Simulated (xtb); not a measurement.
# C3H8Cd (SMILES C[CH2][Cd][CH3]): levels of theory compared

Aim: a comparison of 3 runs (GFN2-xTB, GFN0-xTB, GFN1-xTB) of C3H8Cd. 

The results are computed with xtb 6.7.1.

7 further runs of the same task are left out: 7 set aside as unsound or not needed.

## (1) Starting point

C3H8Cd has 12 atoms, charge 0, and is taken as a singlet. As SMILES, `C[CH2][Cd][CH3]`. The C6–H9 distance was set to 1.640 Å, away from the relaxed value. At this shape a bond of the SMILES string is far longer than usual.

Bond lengths: Cd1–C2 2.225 Å, Cd1–C6 2.228 Å, C6–C7 1.530 Å, C2–H3 1.094 Å, C2–H4 1.093 Å, C2–H5 1.087 Å, C6–H8 1.094 Å, C7–H10 1.095 Å, C7–H11 1.097 Å, C7–H12 1.096 Å. Some angles: C2–Cd1–C6 136.6°, Cd1–C6–C7 102.6°, Cd1–C2–H3 107.1°, Cd1–C2–H4 107.8°, Cd1–C2–H5 116.7°, Cd1–C6–H8 112.9°, C7–C6–H8 109.4°, C6–C7–H10 111.4°, C6–C7–H11 111.1°, C6–C7–H12 111.0°. A long bond or contact: C6–H9 1.640 Å.

## (2) Energy and forces at GFN2-xTB (run 1)

The input, .CHRG:

```
0
```

The input, .UHF:

```
0
```

The input, geom.xyz:

```xyz
12
CdMeEt
Cd    -0.969309    -0.719296     0.840444
C     -0.545279     0.214314     2.814574
H     -0.960089     1.225744     2.787894
H      0.539751     0.293144     2.920124
H     -0.938869    -0.294926     3.691004
C     -0.590649    -0.225966    -1.299336
C      0.266611     1.038054    -1.205066
H     -1.507139    -0.003526    -1.854626
H      0.230170    -1.382630    -2.123530
H      0.516381     1.426784    -2.197636
H     -0.261969     1.833754    -0.665876
H      1.210801     0.835544    -0.686006
```

Started as:

```sh
$ xtb geom.xyz --gfn 2 --grad > out.txt 2> xtb.err
```

Log:

```text
* xtb version 6.7.1
[...]
          :  # basis functions                  24          :
[...]
          :  # electrons                        22          :
[...]
          :  Hamiltonian                  GFN2-xTB          :
[...]
          :  net charge                          0          :
          :  unpaired electrons                  0          :
[...]
   *** convergence criteria satisfied after 13 iterations ***
[...]
         ::                     SUMMARY                     ::
         :::::::::::::::::::::::::::::::::::::::::::::::::::::
         :: total energy             -10.934890793197 Eh    ::
         :: gradient norm              0.088735340484 Eh/a0 ::
         :: HOMO-LUMO gap              3.069316947580 eV    ::
         ::.................................................::
         :: SCC energy               -11.068079550225 Eh    ::
         :: -> isotropic ES            0.034608971106 Eh    ::
         :: -> anisotropic ES          0.006993005294 Eh    ::
         :: -> anisotropic XC          0.010351186414 Eh    ::
         :: -> dispersion             -0.006240942274 Eh    ::
         :: repulsion energy           0.133188757028 Eh    ::
         :: add. restraining           0.000000000000 Eh    ::
         :: total charge               0.000000000000 e     ::
         :::::::::::::::::::::::::::::::::::::::::::::::::::::
[...]
        11        2.0000           -0.3258384              -8.8665 (HOMO)
        12                         -0.2130431              -5.7972 (LUMO)
[...]
          | TOTAL ENERGY              -10.934890793197 Eh   |
          | GRADIENT NORM               0.088735340484 Eh/α |
          | HOMO-LUMO GAP               3.069316947580 eV   |
           -------------------------------------------------
[...]
```

Standard error:

```text
normal termination of xtb
```

Run time: 0.029 s. Hardware: 1 thread of Intel Xeon 6975P-C (Granite Rapids), shared host.

## (3) Energy and forces at GFN0-xTB (run 2)

The input, struc.xyz:

```xyz
12
C3H8Cd
Cd    -0.96931    -0.71930     0.84044
C     -0.54528     0.21431     2.81457
H     -0.96009     1.22574     2.78789
H      0.53975     0.29314     2.92012
H     -0.93887    -0.29493     3.69100
C     -0.59065    -0.22597    -1.29934
C      0.26661     1.03805    -1.20507
H     -1.50714    -0.00353    -1.85463
H      0.23017    -1.38263    -2.12353
H      0.51638     1.42678    -2.19764
H     -0.26197     1.83375    -0.66588
H      1.21080     0.83554    -0.68601
```

Started as:

```sh
$ xtb --gfn 0 --json --grad -P 1 -- struc.xyz > out.txt 2> xtb.err
```

Log:

```text
* xtb version 6.7.1
[...]
          :  # basis functions                  32          :
[...]
          :  # electrons                        22          :
[...]
 Zeroth order Hamiltonian       ...        0 min,  0.000 sec ( 10.041%)
[...]
         ::                     SUMMARY                     ::
         :::::::::::::::::::::::::::::::::::::::::::::::::::::
         :: total energy             -11.566036682452 Eh    ::
         :: gradient norm              0.082700640956 Eh/a0 ::
         :: HOMO-LUMO gap              2.799129704333 eV    ::
         ::.................................................::
         :: H0 energy                -11.695964654668 Eh    ::
         :: repulsion energy           0.147425652903 Eh    ::
         :: electrostat energy        -0.014670740823 Eh    ::
         :: -> Gsolv                   0.000000000000 Eh    ::
         ::    -> Gsasa                0.000000000000 Eh    ::
         ::    -> Gshift               0.000000000000 Eh    ::
         :: dispersion energy         -0.002826939864 Eh    ::
         :: short-range corr.          0.000000000000 Eh    ::
         :: add. restraining           0.000000000000 Eh    ::
         :: total charge               0.000000000000 e     ::
         :::::::::::::::::::::::::::::::::::::::::::::::::::::
[...]
        11        2.0000           -0.4040971             -10.9960 (HOMO)
        12                         -0.3012309              -8.1969 (LUMO)
[...]
          | TOTAL ENERGY              -11.566036682452 Eh   |
          | GRADIENT NORM               0.082700640956 Eh/α |
          | HOMO-LUMO GAP               2.799129704333 eV   |
           -------------------------------------------------
[...]
```

Standard error:

```text
normal termination of xtb
```

Wall time 0.029 s (1 thread of Intel Xeon 6975P-C (Granite Rapids), shared host).

## (4) Energy and gradient at GFN1-xTB (run 3)

The input, input.xyz:

```xyz
12

Cd    -0.96930900    -0.71929600     0.84044400
C     -0.54527900     0.21431400     2.81457400
H     -0.96008900     1.22574400     2.78789400
H      0.53975100     0.29314400     2.92012400
H     -0.93886900    -0.29492600     3.69100400
C     -0.59064900    -0.22596600    -1.29933600
C      0.26661100     1.03805400    -1.20506600
H     -1.50713900    -0.00352600    -1.85462600
H      0.23017000    -1.38263000    -2.12353000
H      0.51638100     1.42678400    -2.19763600
H     -0.26196900     1.83375400    -0.66587600
H      1.21080100     0.83554400    -0.68600600
```

Started as:

```sh
$ xtb input.xyz --gfn1 --json --grad > xtb.out 2> xtb.err
```

Log:

```text
* xtb version 6.7.1
[...]
          :  # basis functions                  32          :
[...]
          :  # electrons                        22          :
[...]
          :  Hamiltonian                  GFN1-xTB          :
[...]
          :  net charge                          0          :
          :  unpaired electrons                  0          :
[...]
   *** convergence criteria satisfied after 11 iterations ***
[...]
         ::                     SUMMARY                     ::
         :::::::::::::::::::::::::::::::::::::::::::::::::::::
         :: total energy             -11.359433344748 Eh    ::
         :: gradient norm              0.107180000959 Eh/a0 ::
         :: HOMO-LUMO gap              3.179743108152 eV    ::
         ::.................................................::
         :: SCC energy               -11.486097793739 Eh    ::
         :: -> electrostatic           0.005888152911 Eh    ::
         :: repulsion energy           0.130448062662 Eh    ::
         :: dispersion energy         -0.003783613671 Eh    ::
         :: halogen bond corr.         0.000000000000 Eh    ::
         :: add. restraining           0.000000000000 Eh    ::
         :: total charge              -0.000000000000 e     ::
         :::::::::::::::::::::::::::::::::::::::::::::::::::::
[...]
        11        2.0000           -0.3597890              -9.7904 (HOMO)
        12                         -0.2429356              -6.6106 (LUMO)
[...]
          | TOTAL ENERGY              -11.359433344748 Eh   |
          | GRADIENT NORM               0.107180000959 Eh/α |
          | HOMO-LUMO GAP               3.179743108152 eV   |
           -------------------------------------------------
[...]
```

Standard error:

```text
normal termination of xtb
```

Wall time 0.025 s (1 thread of Intel Xeon 6975P-C (Granite Rapids), shared host).

## (5) The series

```
run     level  energy (Eh)  dipole moment (D)  HOMO energy (eV)  LUMO energy (eV)  wall time
  1  GFN2-xTB   -10.934891               1.41             -8.87             -5.80    0.029 s
  2  GFN0-xTB   -11.566037               1.77            -11.00             -8.20    0.029 s
  3  GFN1-xTB   -11.359433               1.16             -9.79             -6.61    0.025 s
```

## (6) What came out

| quantity | value |
| --- | --- |
| run 3: total energy | -11.35943 Eh |
| run 3: dipole moment | 1.16 D |
| run 3: HOMO energy | -9.79 eV |
| run 3: LUMO energy | -6.61 eV |
| run 3: HOMO–LUMO gap | 3.18 eV |
| run 3: dispersion energy | -9.93 kJ/mol |
| run 3: largest force on an atom | 4.397 eV/Å |

What this shows: The dipole moment (its size) runs from 1.16 D (GFN1-xTB) to 1.77 D (GFN0-xTB). The HOMO–LUMO gap runs from 2.80 eV (GFN0-xTB) to 3.18 eV (GFN1-xTB). Force-field and semi-empirical energies have zeros of their own, so their totals don't compare. All runs together took 0.083 s, the longest 0.029 s.
